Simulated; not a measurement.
# Mn2O3: a trial structure relaxed, part 3 of 3

Where does Mn2O3 go from the start given, Mg3P2 type (Pn-3m, No. 224)?

DFT PBE, scalar-relativistic, plane waves, PAW. The steps go on from the part before.

### Step 5. Changing settings: xc pbesol, ecutwfc left out

input.yaml reads:

```yaml
crystal:
  lattice:
    - [4.7015065539, 0.0, 0.0]
    - [0.0, 4.7015065539, 0.0]
    - [0.0, 0.0, 4.7015065539]
  atoms:
    - { symbol: Mn, position: [0.25, 0.25, 0.25], spin: 3.25 }
    - { symbol: Mn, position: [0.25, 0.75, 0.75], spin: 3.25 }
    - { symbol: Mn, position: [0.75, 0.75, 0.25], spin: 3.25 }
    - { symbol: Mn, position: [0.75, 0.25, 0.75], spin: 3.25 }
    - { symbol: O, position: [0.0, 0.5, 0.5] }
    - { symbol: O, position: [0.0, 0.5, 0.0] }
    - { symbol: O, position: [0.5, 0.0, 0.5] }
    - { symbol: O, position: [0.0, 0.0, 0.5] }
    - { symbol: O, position: [0.5, 0.0, 0.0] }
    - { symbol: O, position: [0.5, 0.5, 0.0] }
kpoints:
  mp_grid: { grid: [8, 8, 8] }
hamiltonian:
  xc: pbesol
scf:
  occupations: { method: gaussian, width: 0.1 }
output:
  forces: true
  eigenvalues: true
  stress: true
magnetization:
  spin_polarized: true
```

Started as:

```bash
$ dft run input.yaml --threads 1 --pin off --max-ram 2560MiB --backend cpu --events-out ev --progress --plain --runs-dir out
```

Standard output:

```text
Warning: RAYON_NUM_THREADS=1 ignored (pool sized by the plan → 1); use --threads N
Engine: dft, aarch64-unknown-linux-gnu
Pseudopotentials: kind: paw
Pseudopotential: Mn, paw, valence charge 15, recommended cutoff 420 eV (normal), Mn.paw
Pseudopotential: O, paw, valence charge 6, recommended cutoff 420 eV (normal), O.paw
Functional definition: PBEsol
  exchange = pbesol_x
  correlation = pbesol_c
Crystal: 10 atoms, lattice volume = 103.923 Å³
Basis set: ecut = 420 eV, 2007 PW (Γ), exchange–correlation on 64×64×64 points (8 copies of the dense FFT grid, shifted against one another)
Bands: 66, of which v1, the nominal top of the filled ones, is band 48 counted from 1 (47 counted from 0)
Symmetry: 48 space group operations
Space group: Pn-3m (ITA 224), of the structure as read, at distance tolerance 4.7e-5 Å
Magnetic group: BNS 224.110 (UNI 1612), of the structure as read, at distance tolerance 4.7e-5 Å
k-points: 35 of 512
Non-local potential: Mn, projectors of the file, l = 0: 3, l = 1: 2, l = 2: 3, l = 3: 1
Non-local potential: O, projectors of the file, l = 0: 2, l = 1: 2, l = 2: 1
PAW form: soft (Blöchl's): semilocal exchange-correlation on the pseudo side does not see the compensation charge
PAW frozen core: Mn, regenerated for the run's functional, and the local potential with it (the file was generated under x = pbe(κ = 0.804, μ = 0.2195149727645171), c = pbe(β = 0.06672455060314922))
PAW frozen core: O, regenerated for the run's functional, and the local potential with it (the file was generated under x = pbe(κ = 0.804, μ = 0.2195149727645171), c = pbe(β = 0.06672455060314922))
PAW one-centre angular grid: Mn, 590 points (default); XC on 64 Gauss nodes
PAW one-centre angular grid: O, 110 points (default); XC on 64 Gauss nodes
Initial density: superposition of atomic densities (chi_scale 0.1, normalization cell, long waves kept (reshape's long-wave potential 0.00 eV rms))
Starting moments: Σ|m| = 13 μB on 4 of 10 sites
Initial wavefunctions: pseudopotential atomic-orbital guess
Functional: x = pbesol(κ = 0.804, μ = 0.12345679012345678), c = pbesol(β = 0.046)
SCF iter   1: F=—  HF=-18837.435663 eV  |F-HF|=—  |Δ(HF+E_count)|=         —  Δρ=1.17e-1 (↑1.17e-1 ↓4.17e-2)  dr2=1.92e1  dr2_m=2.30e0  M=13.369 μB ∫|m|=14.307 μB  β_m=0.30  ethr=3.10e-3  ⟨swp⟩=5.4  Hψ=14438  notcnv=0  defer=63
Mixer restart at iter 1: flushing history
preconditioner: auto → Kerker (q_TF=auto, 2.692 Å⁻¹)  [metal: Δε(μ)=0.034 eV  Ē_g=9.941 eV  σ=0.100 eV  W_gap=0.19  n_scr=32 (ndim 8)  ℏωp=29.1 eV  f_vac=0.000  D(μ)=5.17/eV (n_scr^D=56)]
spin=Collinear: Kerker preconditioning applied to the charge; magnetization (m = ρ↑ − ρ↓) channel mixes plain (no charge-response kernel on spin).
SCF iter   2: F=—  HF=-18837.721713 eV  |F-HF|=—  |Δ(HF+E_count)|=   2.86e-1  Δρ=5.56e-2 (↑5.56e-2 ↓2.22e-2)  dr2=3.21e0  dr2_m=9.37e-1  M=13.594 μB ∫|m|=14.365 μB  β_m=0.40  ethr=3.10e-3  ⟨swp⟩=3.1  Hψ=9807  notcnv=0  defer=385
SCF iter   3: F=—  HF=-18837.790197 eV  |F-HF|=—  |Δ(HF+E_count)|=   6.85e-2  Δρ=2.13e-2 (↑2.13e-2 ↓1.36e-2)  dr2=7.21e-1  dr2_m=1.46e-1  M=13.596 μB ∫|m|=14.353 μB  β_m=0.58  ethr=3.10e-3  ⟨swp⟩=2.1  Hψ=6179  notcnv=0  defer=378
SCF iter   4: F=—  HF=-18837.668022 eV  |F-HF|=—  |Δ(HF+E_count)|=   1.22e-1  Δρ=7.24e-3 (↑7.24e-3 ↓4.70e-3)  dr2=1.03e-1  dr2_m=5.28e-3  M=13.553 μB ∫|m|=14.338 μB  β_m=0.79  ethr=7.51e-4  ⟨swp⟩=2.5  Hψ=7950  notcnv=0  defer=377
SCF iter   5: F=—  HF=-18837.689105 eV  |F-HF|=—  |Δ(HF+E_count)|=         —  Δρ=1.33e-3 (↑1.22e-3 ↓1.33e-3)  dr2=6.39e-3  dr2_m=3.25e-5  M=13.523 μB ∫|m|=14.341 μB  β_m=0.79  ethr=1.08e-4  ⟨swp⟩=2.3  Hψ=7699  notcnv=0  defer=378
Mixer restart at iter 5: flushing history
SCF iter   6: F=—  HF=-18837.691427 eV  |F-HF|=—  |Δ(HF+E_count)|=   2.32e-3  Δρ=1.18e-3 (↑1.18e-3 ↓6.51e-4)  dr2=2.70e-3  dr2_m=1.71e-4  M=13.525 μB ∫|m|=14.353 μB  β_m=0.90  ethr=6.66e-6  ⟨swp⟩=2.8  Hψ=7690  notcnv=0  defer=378
SCF iter   7: F=—  HF=-18837.692809 eV  |F-HF|=—  |Δ(HF+E_count)|=   1.38e-3  Δρ=6.59e-4 (↑6.59e-4 ↓4.21e-4)  dr2=6.97e-4  dr2_m=1.34e-4  M=13.507 μB ∫|m|=14.335 μB  β_m=0.88  ethr=2.82e-6  ⟨swp⟩=2.0  Hψ=7801  notcnv=0  defer=378
SCF iter   8: F=—  HF=-18837.693154 eV  |F-HF|=—  |Δ(HF+E_count)|=   3.45e-4  Δρ=2.02e-4 (↑1.59e-4 ↓2.02e-4)  dr2=1.59e-4  dr2_m=8.31e-6  M=13.505 μB ∫|m|=14.335 μB  β_m=0.94  ethr=7.26e-7  ⟨swp⟩=2.2  Hψ=6920  notcnv=0  defer=378
SCF iter   9: F=—  HF=-18837.693241 eV  |F-HF|=—  |Δ(HF+E_count)|=   8.70e-5  Δρ=1.93e-4 (↑1.93e-4 ↓1.17e-4)  dr2=7.09e-5  dr2_m=1.51e-6  M=13.503 μB ∫|m|=14.332 μB  β_m=0.97  ethr=1.66e-7  ⟨swp⟩=2.0  Hψ=6437  notcnv=0  defer=378
SCF iter  10: F=—  HF=-18837.693194 eV  |F-HF|=—  |Δ(HF+E_count)|=   4.71e-5  Δρ=2.10e-5 (↑1.77e-5 ↓2.10e-5)  dr2=1.19e-6  dr2_m=3.93e-8  M=13.505 μB ∫|m|=14.334 μB  β_m=0.99  ethr=7.39e-8  ⟨swp⟩=2.3  Hψ=6756  notcnv=0  defer=378
SCF iter  11: F=—  HF=-18837.693194 eV  |F-HF|=—  |Δ(HF+E_count)|=   4.00e-7  Δρ=2.50e-6 (↑2.50e-6 ↓2.19e-6)  dr2=3.04e-8  dr2_m=3.20e-10  M=13.505 μB ∫|m|=14.335 μB  β_m=0.99  ethr=1.24e-9  ⟨swp⟩=2.1  Hψ=6538  notcnv=0  defer=378
SCF iter  12: F=-18837.693194 eV  HF=-18837.693194 eV  |F-HF|=6.51e-10  |Δ(HF+E_count)|=   3.34e-9  Δρ=7.88e-7 (↑7.88e-7 ↓7.60e-7)  dr2=2.61e-9  dr2_m=7.77e-11  M=13.505 μB ∫|m|=14.335 μB  ethr=3.17e-11  ⟨swp⟩=8.3  Hψ=17350  notcnv=0
SCF 1 converged in 12 iterations: F = -18837.693194 eV  dr2 = 2.61e-9
SCF converged after 12 iterations
Magnetization: 13.5054 μB (54.7527 up, 41.2473 down)
Absolute magnetization: 14.3388 μB (∫|ρ↑−ρ↓|, with the PAW one-centre terms)
Spin contamination: 0.3466 ħ² per cell (⟨S²⟩ above its minimum at these occupations)
Per-site moments (μB) at R_I (Å): [(3.0183320951159787, 0.8397724730456391), (3.018332095115979, 0.8397724730456391), (3.01833209511598, 0.8397724730456391), (3.01833209511598, 0.8397724730456391), (-0.06141716497933634, 0.8397724730456391), (-0.06141716497933591, 0.8397724730456391), (-0.061417164979336344, 0.8397724730456391), (-0.061417164979336025, 0.8397724730456391), (-0.06141716497933589, 0.8397724730456391), (-0.061417164979336455, 0.8397724730456391)]
Free energy (F): -18837.693194 eV
Harris-Foulkes:  -18837.693194 eV  (|F-HF|=6.51e-10)
Internal energy: -18837.672781 eV  (E = F + TS)
E sigma→0 (E₀):  -18837.682987 eV
Entropy (-TS):   -0.020413 eV (-2.041 meV/atom)
Fermi energy:    11.748579 eV
--- Per-component energies (eV) ---
  E_band       = -1130.109135
  E_kinetic    = 2240.116347
  E_local      = -10244.583801  (includes V_loc(G=0)·N_el)
  E_nonlocal   = 1272.202199
  E_hartree    = 4065.575329
  E_xc         = -880.369218
  E_vxc        = -1130.565335  (∫ρ·V_xc dr)
  E_paw        = -5993.502324  (= ΣΔE_a)
  E_vpaw       = -1398.444646  (= ΣTr[D̂ρ^β])
  E_aug_tail   = 0.014271  (compensation charges beyond the density's cutoff)
  E_ewald      = -9298.015913
  E_core_change = 0.890329  (= ΣΔE_core)
  E_smearing   = -0.020413  (= −TS)
  E_closure    = 0.000000  (closes the sum)
  Σ components = -18837.693194   (vs F -18837.693194, Δ=0.00e0)
--- Forces (eV/Å), atoms counted from 1 ---
  atom   1  Mn     0.00000000     0.00000000    -0.00000000
  atom   2  Mn     0.00000000    -0.00000000     0.00000000
  atom   3  Mn    -0.00000000    -0.00000000     0.00000000
  atom   4  Mn     0.00000000    -0.00000000     0.00000000
  atom   5  O      0.00000000     0.00000000     0.00000000
  atom   6  O      0.00000000    -0.00000000     0.00000000
  atom   7  O     -0.00000000     0.00000000    -0.00000000
  atom   8  O      0.00000000     0.00000000    -0.00000000
  atom   9  O      0.00000000    -0.00000000    -0.00000000
  atom  10  O      0.00000000     0.00000000     0.00000000
  max |Σ_I F_I| component: 2.31e-18 eV/Å
--- Stress (GPa, compression-positive) ---
       -7.424305       0.000000       0.000000
        0.000000      -7.424305       0.000000
        0.000000       0.000000      -7.424305
  P = ⅓ Tr σ = -7.4243 GPa (-74.243 kbar)
--- Band table (eV; the first three rows and the last of 70) ---
  k-point 0 ↑: bands = ["-70.0307", "-70.0265", "-70.0265", "-70.0265", "-38.9657", "-38.9657", "-38.9377", "-38.9377", "-38.9377", "-38.9272", "-38.9272", "-38.9272", "-38.7365", "-38.7137", "-38.7137", "-38.7137", "-8.9756", "-7.5426", "-7.5426", "-6.6101", "-6.6101", "-5.6823", "3.2120", "3.2120", "3.2120", "5.1954", "5.1954", "5.1954", "5.4136", "5.4136", "5.4136", "7.2136", "7.2136", "7.2136", "7.5168", "7.5168", "7.5168", "7.6877", "8.6755", "8.6755", "8.8878", "8.8878", "8.8878", "9.0328", "9.0328", "9.0328", "9.9978", "9.9978", "9.9978", "10.3005", "10.3005", "10.4031", "10.4031", "10.4031", "12.7149", "12.7149", "12.7149", "12.8395", "12.8395", "12.8395", "13.8245", "14.4311", "21.2722", "21.2722", "21.2722", "22.3183"]
  k-point 1 ↑: bands = ["-70.0306", "-70.0267", "-70.0265", "-70.0265", "-38.9646", "-38.9642", "-38.9387", "-38.9374", "-38.9374", "-38.9286", "-38.9274", "-38.9274", "-38.7357", "-38.7146", "-38.7137", "-38.7137", "-8.9247", "-7.5973", "-7.5121", "-6.6518", "-6.5868", "-5.7415", "3.2779", "3.2779", "3.4060", "5.1940", "5.1940", "5.2463", "5.3128", "5.3128", "5.5205", "6.9466", "6.9895", "6.9895", "7.4704", "7.7359", "7.7359", "7.8610", "8.5820", "8.6887", "8.8898", "8.9409", "8.9409", "9.0190", "9.0816", "9.0816", "9.8505", "9.8898", "9.9967", "9.9967", "10.3367", "10.3810", "10.3810", "10.7807", "12.5395", "12.6981", "12.6981", "12.7237", "12.7813", "12.7813", "14.1381", "14.6203", "21.1807", "21.1807", "21.1908", "21.8754"]
  k-point 2 ↑: bands = ["-70.0301", "-70.0271", "-70.0265", "-70.0265", "-38.9616", "-38.9601", "-38.9418", "-38.9366", "-38.9366", "-38.9328", "-38.9282", "-38.9282", "-38.7332", "-38.7171", "-38.7138", "-38.7138", "-8.7774", "-7.7553", "-7.4235", "-6.7673", "-6.5182", "-5.8921", "3.4695", "3.4695", "3.9457", "4.9577", "4.9577", "5.3012", "5.3012", "5.4033", "5.8194", "6.5020", "6.6515", "6.6515", "7.3229", "7.8529", "8.0591", "8.0591", "8.3505", "8.7266", "8.8802", "8.9795", "9.0230", "9.0230", "9.2452", "9.2452", "9.4913", "9.6537", "9.9908", "9.9908", "10.3084", "10.3084", "10.4546", "11.1730", "12.0892", "12.5136", "12.5670", "12.5670", "12.7271", "12.7271", "14.8146", "15.0703", "20.6456", "21.0063", "21.0063", "21.6204"]
  k-point 34 ↓: bands = ["-66.3265", "-66.3265", "-66.3265", "-66.3260", "-35.3964", "-35.3964", "-35.3964", "-35.3535", "-35.3535", "-35.3535", "-35.3532", "-35.3532", "-35.0096", "-34.9821", "-34.9821", "-34.9821", "-7.5250", "-7.5250", "-7.5250", "-7.1280", "-7.1280", "-7.1280", "5.1991", "5.4075", "5.9787", "5.9787", "5.9787", "6.0536", "6.0536", "6.6366", "6.6366", "6.6366", "7.3478", "7.3478", "7.3478", "7.8102", "7.8102", "7.8102", "7.8287", "7.8287", "11.2713", "12.2860", "12.2860", "12.2860", "12.3846", "12.3846", "12.5176", "12.5176", "12.5176", "12.8933", "12.8933", "12.8933", "13.2552", "13.2552", "13.2552", "14.9575", "14.9575", "14.9575", "15.0455", "15.0455", "16.9713", "18.9928", "18.9928", "18.9928", "19.2500", "21.7824"]
```

Run time: 42 s. Hardware: 1 thread of Arm Neoverse V2, shared host; peak memory 0.63 GiB.

```csv
run,ending,energy change,pressure (GPa),gap (eV),abs. moment (μB),force (eV/Å),cycles,time
step 4,converged,-,0.0,0.00,14.31,0.00,-,2.2 min
variant,converged,not comparable,-7.4,0.00,14.34,0.00,12,42 s
```

After a change of functional the difference of the totals has no physical meaning; the pressure goes from 0.0 to -7.4 GPa. At this fixed cell a lower pressure means that this functional prefers a smaller volume than the reference.

### Step 6. Results

The summary covers parts 1 to 3. Changes of volume or cell count from the first structure of part 1.

Formation energies count from the elements, computed with the same settings in runs not shown here.

| quantity | value |
| --- | --- |
| cell | a = 4.702 Å, b = 4.702 Å, c = 4.702 Å, α = 90.00°, β = 90.00°, γ = 90.00° |
| space group | Pn-3m (No. 224) |
| volume | 10.39 Å³/atom |
| gap on the mesh | none (metal) |
| formation energy from the elements | -1.263 eV/atom |
| largest moment | 3.02 μB |

The space group stayed Pn-3m, and from the first guess the volume went from 11.66 to 10.39 Å³/atom. With -1.26 eV/atom it lies under the elements, which doesn't yet make it stable against other compounds of them.
